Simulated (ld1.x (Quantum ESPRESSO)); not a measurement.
# Iridium: generating and testing an ultrasoft potential

Aim: build the potential from the settings below, then test how well it stands in for the atom: other configurations, scattering, ghost states and the plane-wave cutoff that it needs.

Program: ld1.x (Quantum ESPRESSO) 7.5. Reference atom: PBE, scalar-relativistic, spherical and spin-unpolarised. All values are calculated.

### 1 The design

Typed settings, in words:

* element: iridium (Ir, Z = 77)
* type: ultrasoft
* frozen core: [Kr] 4d10 4f14
* valence charge: 17
* reference configuration: 5s2 5p6 5d7 6s2 6p0
* partial waves: 5s (bound): rcut 1.25, rcutus 1.40 bohr; 6s (bound): rcut 1.25, rcutus 1.40 bohr; 5p (bound): rcut 1.60, rcutus 2.05 bohr; 6p (bound, empty): rcut 1.60, rcutus 2.05 bohr; 5d (bound): rcut 1.35, rcutus 1.80 bohr; 5d channel at 0.8 Ry: rcut 1.35, rcutus 1.80 bohr
* local potential: all-electron potential smoothed inside 1.05 bohr (lloc = -1)
* core correction: a·sin(br)/r model core inside 0.90 bohr
* augmentation charge: PSQ, inside the norm-conserving radii

### 2 Generating the potential

Ir.in reads:

```
 &input
   title='Ir', zed=77., rel=1, dft='PBE', iswitch=3,
   config='[Xe] 4f14 5d7 6s2 6p0',
   nld=3, rlderiv=2.25, eminld=-9.0, emaxld=5.0, deld=0.04
 /
 &inputp
   pseudotype=3, tm=.true., lloc=-1, rcloc=1.05,
   nlcc=.true., rcore=0.90,
   which_augfun='PSQ', rmatch_augfun_nc=.true.,
   file_pseudopw='Ir.UPF', file_wfcaegen='ae.wfc', file_wfcncgen='nc.wfc', file_beta='beta', file_chi='chi', file_wfcusgen='us.wfc'
 /
6
5S  1  0   2.00   0.00  1.25  1.40  0.0
6S  2  0   2.00   0.00  1.25  1.40  0.0
5P  2  1   6.00   0.00  1.60  2.05  0.0
6P  3  1   0.00   0.00  1.60  2.05  0.0
5D  3  2   7.00   0.00  1.35  1.80  0.0
5D  3  2   0.00   0.80  1.35  1.80  0.0
 &test
   configts(1)='5s2 5p6 5d7 6s2 6p0'
 /
```

On the command line:

```console
$ ld1.x < Ir.in > Ir.out
```

What the program wrote to Ir.out (without the banner and most projector matrices):

```text
     Program LD1 v.7.5
     --------------------------- All-electron run ----------------------------

     Ir
     scalar relativistic calculation

     atomic number is 77.00
     dft =PBE   lsd =0 sic =0 latt =0  beta=0.20 tr2=1.0E-14
     Exchange-correlation= PBE
                           (   1   4   3   4   0   0   0)
     mesh =1277 r(mesh) = 100.10249 a.u. xmin = -7.00 dx = 0.01250
     1 Ry =  13.60569312 eV, c = 137.03599908

     n l     nl                  e(Ry)          e(Ha)          e(eV)
     1 0     1S 1( 2.00)     -5596.0956     -2798.0478    -76138.7589
     2 0     2S 1( 2.00)      -978.9318      -489.4659    -13319.0457
     2 1     2P 1( 6.00)      -850.3235      -425.1617    -11569.2402
     3 0     3S 1( 2.00)      -228.9657      -114.4829     -3115.2374
     3 1     3P 1( 6.00)      -191.3673       -95.6836     -2603.6843
     4 0     4S 1( 2.00)       -48.8466       -24.4233      -664.5919
     4 1     4P 1( 6.00)       -36.5182       -18.2591      -496.8553
     3 2     3D 1(10.00)      -150.0207       -75.0104     -2041.1361
     5 0     5S 1( 2.00)        -7.2018        -3.6009       -97.9852
     5 1     5P 1( 6.00)        -4.0202        -2.0101       -54.6982
     4 2     4D 1(10.00)       -21.3872       -10.6936      -290.9872
     4 3     4F 1(14.00)        -4.5710        -2.2855       -62.1919
     5 2     5D 1( 7.00)        -0.5253        -0.2627        -7.1472
     6 0     6S 1( 2.00)        -0.4653        -0.2327        -6.3309
     6 1     6P 1( 0.00)        -0.0894        -0.0447        -1.2160

     final scf error:  5.4E-15 reached in  24 iterations

     Etot =  -35655.108730 Ry,  -17827.554365 Ha, -485112.467649 eV

     Ekin =   39651.015484 Ry,   19825.507742 Ha,  539479.548692 eV
     Encl =  -88486.601676 Ry,  -44243.300838 Ha,-1203921.547906 eV
     Eh   =   13872.563745 Ry,    6936.281873 Ha,  188745.845145 eV
     Exc  =    -692.086283 Ry,    -346.043141 Ha,   -9416.313581 eV

     normalization and overlap integrals

     s(1S/1S) =  1.000000  <r> =   0.0174  <r2> =    0.0004  r(max) =   0.0108
     s(2S/2S) =  1.000000  <r> =   0.0736  <r2> =    0.0064  r(max) =   0.0620
     s(2P/2P) =  1.000000  <r> =   0.0662  <r2> =    0.0054  r(max) =   0.0514
     s(3S/3S) =  1.000000  <r> =   0.1904  <r2> =    0.0415  r(max) =   0.1749
     s(3P/3P) =  1.000000  <r> =   0.1913  <r2> =    0.0424  r(max) =   0.1749
     s(4S/4S) =  1.000000  <r> =   0.4233  <r2> =    0.2022  r(max) =   0.3990
     s(4P/4P) =  1.000000  <r> =   0.4505  <r2> =    0.2307  r(max) =   0.4195
     s(3D/3D) =  1.000000  <r> =   0.1733  <r2> =    0.0352  r(max) =   0.1414
     s(5S/5S) =  1.000000  <r> =   0.9777  <r2> =    1.0729  r(max) =   0.8880
     s(5P/5P) =  1.000000  <r> =   1.1338  <r2> =    1.4555  r(max) =   1.0062
     s(4D/4D) =  1.000000  <r> =   0.4784  <r2> =    0.2647  r(max) =   0.4247
     s(4F/4F) =  1.000000  <r> =   0.5352  <r2> =    0.3510  r(max) =   0.3940
     s(5D/5D) =  1.000000  <r> =   1.7200  <r2> =    3.5688  r(max) =   1.2920
     s(6S/6S) =  1.000000  <r> =   2.8992  <r2> =    9.6485  r(max) =   2.3838
     s(6P/6P) =  1.000000  <r> =   4.6523  <r2> =   25.8301  r(max) =   3.4684

     ------------------------ End of All-electron run ------------------------

     --------------------- Generating US pseudopotential ---------------------

      Generating local potential from pseudized AE potential:
      Matching radius rcloc =   1.0500

      Local pseudo, rcloc= 1.058 Estimated cut-off energy=    22.34 Ry

      Computing core charge for nlcc:

       r > 0.91 : true rho core
       r < 0.91 : rho core = a sin(br)/r    a=  20.08  b=   2.98

      Integrated core pseudo-charge :   7.95
      Wfc-us  5S rcutus= 1.393  Estimated cut-off energy=    27.70 Ry
      Wfc-us  6S rcutus= 1.393  Estimated cut-off energy=    53.21 Ry
      Wfc-us  5P rcutus= 2.026  Estimated cut-off energy=    21.39 Ry
      Wfc-us  6P rcutus= 2.026  Estimated cut-off energy=    39.90 Ry
      Wfc-us  5D rcutus= 1.788  Estimated cut-off energy=    35.96 Ry
      Wfc-us  5D rcutus= 1.788  Estimated cut-off energy=    42.17 Ry

     Q pseudized with Bessel functions
     Expected ecutrho=     256.2695 due to l1=  2   l2=  2

     ------------------- End of pseudopotential generation -------------------

     [... the all-electron block is printed once more ...]


     Computing logarithmic derivative in   2.25345
     Computing logarithmic derivative in   2.25345
     Computing the partial wave expansion
     R is outside the sphere for l=    0 j= 0.00
     R is outside the sphere for l=    0 j= 0.00
     R is outside the sphere for l=    1 j= 0.00
     R is outside the sphere for l=    1 j= 0.00
     R is outside the sphere for l=    2 j= 0.00
     R is outside the sphere for l=    2 j= 0.00

     ---------------------- Testing the pseudopotential ----------------------

     Ir
     scalar relativistic calculation

     atomic number is 77.00   valence charge is 17.00
     dft =PBE   lsd =0 sic =0 latt =0  beta=0.20 tr2=1.0E-14
     mesh =1277 r(mesh) = 100.10249 xmin = -7.00 dx = 0.01250

     n l     nl             e AE (Ry)        e PS (Ry)    De AE-PS (Ry)
     1 0     5S   1( 2.00)       -7.20178       -7.20203        0.00025
     2 1     5P   1( 6.00)       -4.02024       -4.02047        0.00023
     3 2     5D   1( 7.00)       -0.52531       -0.52544        0.00013
     2 0     6S   1( 2.00)       -0.46532       -0.46529       -0.00002
     3 1     6P   1( 0.00)       -0.08937       -0.08932       -0.00005

     eps = 5.1E-15  iter = 16

     Etot =  -35655.108730 Ry,  -17827.554365 Ha, -485112.467649 eV
     Etotps =  -228.837637 Ry,    -114.418819 Ha,   -3113.494670 eV

     Ekin =      59.319215 Ry,      29.659607 Ha,     807.079031 eV
     Encl =    -482.256775 Ry,    -241.128387 Ha,   -6561.437686 eV
     Ehrt =     174.332881 Ry,      87.166440 Ha,    2371.919679 eV
     Ecxc =     -41.533009 Ry,     -20.766504 Ha,    -565.085372 eV
     (Ecc =     -15.903097 Ry,      -7.951549 Ha,    -216.372663 eV)
     Epseu=      61.300051 Ry,      30.650025 Ha,     834.029678 eV

     ---------------------- End of pseudopotential test ----------------------
```

Wall time 1.6 s (1 thread of Neoverse-V1, shared host). This counts the later configuration tests of the new file too.

All-electron and pseudo partial waves u(r) = r·R(r), from the program's wave files:

```
r (bohr)    6p AE    6p PS
   0.103   0.0535   0.0235
   0.205   0.0172   0.0891
   0.308  -0.1042   0.1874
   0.410  -0.0978   0.3005
   0.513  -0.0114   0.4122
   0.615   0.0833   0.5032
   0.718   0.1533   0.5612
   0.820   0.1879   0.5769
   0.923   0.1913   0.5494
   1.025   0.1704   0.4838
   1.128   0.1325   0.3890
   1.230   0.0848   0.2789
   1.332   0.0319   0.1654
   1.435  -0.0231   0.0580
   1.538  -0.0773  -0.0354
   1.640  -0.1286  -0.1112
   1.743  -0.1771  -0.1721
   1.845  -0.2212  -0.2205
   1.948  -0.2618  -0.2618
   2.050  -0.2980  -0.2980
   2.153  -0.3306  -0.3306
   2.255  -0.3591  -0.3591
   2.358  -0.3843  -0.3843
   2.460  -0.4060  -0.4060
   2.562  -0.4246  -0.4246
   2.665  -0.4406  -0.4406
```

### 3 Testing the new file in other configurations

Ir.test.in reads:

```
 &input
   title='Ir', zed=77., rel=1, dft='PBE', iswitch=2,
   config='[Xe] 4f14 5d7 6s2 6p0'
 /
 &test
   file_pseudo='Ir.UPF', nconf=8,
   configts(1)='5s2 5p6 5d7 6s2 6p0',
   configts(2)='5s2 5p6 5d7 6s1 6p0',
   configts(3)='5s2 5p6 5d7 6s0 6p0',
   configts(4)='5s2 5p6 5d6 6s0 6p0',
   configts(5)='5s2 5p6 5d8 6s0 6p0',
   configts(6)='5s2 5p6 5d7 6s0 6p2',
   configts(7)='5s2 5p6 5d7 6s1.5 6p0',
   configts(8)='5s2 5p6 5d7.5 6s1.5 6p0'
 /
```

On the command line:

```console
$ ld1.x < Ir.test.in > Ir.test.out
```

Ir.test.out, the pseudopotential blocks:

```text
     ---------------------- Testing the pseudopotential ----------------------

     Ir
     scalar relativistic calculation

     atomic number is 77.00   valence charge is 17.00
     dft =PBE   lsd =0 sic =0 latt =0  beta=0.20 tr2=1.0E-14
     mesh =1277 r(mesh) = 100.10249 xmin = -7.00 dx = 0.01250

     n l     nl             e AE (Ry)        e PS (Ry)    De AE-PS (Ry)
     1 0     5S   1( 2.00)       -7.20178       -7.20203        0.00025
     2 1     5P   1( 6.00)       -4.02024       -4.02047        0.00023
     3 2     5D   1( 7.00)       -0.52531       -0.52544        0.00013
     2 0     6S   1( 2.00)       -0.46532       -0.46529       -0.00002
     3 1     6P   1( 0.00)       -0.08937       -0.08932       -0.00005

     eps = 5.0E-15  iter = 16

     Etot =  -35655.108730 Ry,  -17827.554365 Ha, -485112.467649 eV
     Etotps =  -228.837637 Ry,    -114.418819 Ha,   -3113.494670 eV

     Ekin =      59.319214 Ry,      29.659607 Ha,     807.079029 eV
     Encl =    -482.256775 Ry,    -241.128387 Ha,   -6561.437684 eV
     Ehrt =     174.332881 Ry,      87.166440 Ha,    2371.919678 eV
     Ecxc =     -41.533009 Ry,     -20.766504 Ha,    -565.085372 eV
     (Ecc =     -15.903097 Ry,      -7.951549 Ha,    -216.372663 eV)
     Epseu=      61.300051 Ry,      30.650025 Ha,     834.029680 eV

     ---------------------- End of pseudopotential test ----------------------

     ---------------------- Testing the pseudopotential ----------------------

     Ir
     [...]
     n l     nl             e AE (Ry)        e PS (Ry)    De AE-PS (Ry)
     1 0     5S   1( 2.00)       -7.81304       -7.80210       -0.01093  !
     2 1     5P   1( 6.00)       -4.63376       -4.62554       -0.00822  !
     3 2     5D   1( 7.00)       -1.12623       -1.12353       -0.00270
     2 0     6S   1( 1.00)       -0.99710       -0.99744        0.00034
     3 1     6P   1( 0.00)       -0.52978       -0.53133        0.00156

     eps = 7.1E-15  iter = 18

     Etot =  -35654.382617 Ry,  -17827.191308 Ha, -485102.588376 eV
     Etotps =  -228.111043 Ry,    -114.055521 Ha,   -3103.608846 eV
     dEtot_ae =       0.726113 Ry
     dEtot_ps =       0.726595 Ry,   Delta E=      -0.000482 Ry

     [...]
     ---------------------- End of pseudopotential test ----------------------

     ---------------------- Testing the pseudopotential ----------------------

     Ir
     [...]
     n l     nl             e AE (Ry)        e PS (Ry)    De AE-PS (Ry)
     1 0     5S   1( 2.00)       -8.50154       -8.48966       -0.01188  !
     2 1     5P   1( 6.00)       -5.32303       -5.31404       -0.00899  !
     3 2     5D   1( 7.00)       -1.79401       -1.79100       -0.00301
     2 0     6S   1( 0.00)       -1.57894       -1.57918        0.00024
     3 1     6P   1( 0.00)       -1.03352       -1.03696        0.00344

     eps = 4.2E-15  iter = 27

     Etot =  -35653.098698 Ry,  -17826.549349 Ha, -485085.119762 eV
     Etotps =  -226.826388 Ry,    -113.413194 Ha,   -3086.130231 eV
     dEtot_ae =       2.010033 Ry
     dEtot_ps =       2.011249 Ry,   Delta E=      -0.001217 Ry

     [...]
     ---------------------- End of pseudopotential test ----------------------
```

5 tests gave no usable energy difference (5s2 5p6 5d6 6s0 6p0; 5s2 5p6 5d8 6s0 6p0; 5s2 5p6 5d7 6s0 6p2; 5s2 5p6 5d7 6s1.5 6p0; others); the test run stopped with "negative rho".

The tests as a table, with energies relative to 5s2 5p6 5d7 6s2 6p0.

```csv
valence configuration,charge,ΔE all-electron (eV),error AE − PS (meV)
5s2 5p6 5d7 6s1 6p0,+1,9.879,-6.6
5s2 5p6 5d7 6s0 6p0,+2,27.348,-17
```

### 4 Does it scatter like the atom?

Taken from the files of the generation run. The phase is arctan(r·u′/u) with u = r·R, unwrapped, with energies in Ry. A pole is an energy at which the radial function vanishes at the test radius. The pseudo phase is shifted by a multiple of π to meet the all-electron one at the reference energy. Levels narrower than the energy grid can be missing from the poles. Left out: p, where the overlap operator is not positive , so their phases aren't trusted. The last column is the largest difference on the grid between −1 and +1 Ry.

```tsv
channel	radius (bohr)	reference (Ry)	poles AE	poles PS	window around the reference with phases within 0.05 rad (Ry)	largest difference near zero (rad)
s	2.25	-0.47	-7.15, 3.63	-7.15, -1.70, 3.64	above -1.7	0.001
d	2.25	-0.53	0.33	0.33	the whole range	0.001
```

Phases (rad) along the scan:

| E (Ry) | d AE | d PS | s AE | s PS |
| --- | --- | --- | --- | --- |
| -9.00 | 1.420 | 1.420 | 1.402 | 4.544 |
| -8.52 | 1.416 | 1.416 | 1.393 | 4.535 |
| -8.04 | 1.411 | 1.411 | 1.379 | 4.521 |
| -7.56 | 1.406 | 1.406 | 1.341 | 4.482 |
| -7.08 | 1.400 | 1.400 | -1.654 | 1.488 |
| -6.60 | 1.393 | 1.393 | -1.737 | 1.405 |
| -6.12 | 1.386 | 1.385 | -1.757 | 1.385 |
| -5.64 | 1.377 | 1.377 | -1.772 | 1.369 |
| -5.16 | 1.367 | 1.367 | -1.787 | 1.354 |
| -4.68 | 1.355 | 1.355 | -1.804 | 1.338 |
| -4.20 | 1.340 | 1.340 | -1.823 | 1.319 |
| -3.72 | 1.322 | 1.322 | -1.846 | 1.296 |
| -3.24 | 1.298 | 1.298 | -1.875 | 1.266 |
| -2.76 | 1.265 | 1.265 | -1.914 | 1.227 |
| -2.28 | 1.214 | 1.214 | -1.969 | 1.172 |
| -1.80 | 1.123 | 1.123 | -2.051 | 1.088 |
| -1.32 | 0.900 | 0.900 | -2.188 | -2.188 |
| -0.84 | -0.029 | -0.030 | -2.450 | -2.450 |
| -0.36 | -1.222 | -1.222 | -2.989 | -2.989 |
| 0.12 | -1.511 | -1.511 | -3.719 | -3.719 |
| 0.60 | -1.628 | -1.628 | -4.167 | -4.166 |
| 1.08 | -1.702 | -1.702 | -4.385 | -4.384 |
| 1.56 | -1.764 | -1.764 | -4.504 | -4.504 |
| 2.04 | -1.828 | -1.828 | -4.579 | -4.579 |
| 2.52 | -1.908 | -1.909 | -4.632 | -4.631 |
| 3.00 | -2.024 | -2.026 | -4.671 | -4.671 |
| 3.48 | -2.225 | -2.231 | -4.703 | -4.703 |
| 3.96 | -2.631 | -2.652 | -4.731 | -4.730 |
| 4.44 | -3.360 | -3.399 | -4.756 | -4.755 |
| 4.92 | -3.962 | -3.992 | -4.779 | -4.779 |

### 5 Cutoff and ghost test in a Bessel basis

A separate test, outside the generator: the pseudo-atom's Hamiltonian at the reference potential is diagonalised in spherical Bessel functions j_l(qr) that vanish at 20 bohr, with q² up to the cutoff.

No cutoffs are read. The overlap operator is not positive in p (lowest eigenvalue -0.397), so the test is not defined there. Ghost test: ghost state, bound below the all-electron valence or empty levels of the same l: s at -22.5 eV (p not tested).

### 6 Outcome

| quantity | value |
| --- | --- |
| cutoffs | not determined |
| bound ghosts | s at -22.46 eV |
| largest test error (AE − PS) | -17 meV, for 5s2 5p6 5d7 6s0 6p0 (5 tests unsolved) |
| largest phase difference near zero energy, channels read | 0.001 rad |
| lowest eigenvalue of the overlap (Bessel basis) | -0.397 (p) |
| density cutoff estimated by the generator | 256 Ry |

What this shows: A bound ghost (s) makes it unfit for use: electrons can fall into a state that the atom doesn't have. The overlap operator is not positive definite in p, so a plane-wave run would break down once the basis is large enough. The worst unpolarised test, 5s2 5p6 5d7 6s0 6p0, is off by 17 meV on 27.3 eV; by total energies transferability rates as good where solved. Atomic tests can pass in spite of a ghost, since they solve only for the levels asked. The test run broke off, so later configurations gave nothing; the verdict rests on few tests. No cutoffs are read. Near zero energy the phases of the channels with partial waves that could be evaluated agree within 0.001 rad. The pseudo curves have a pole with no partner nearby in the atom's: s at -1.70 Ry. All of this concerns the isolated atom, not yet a solid.
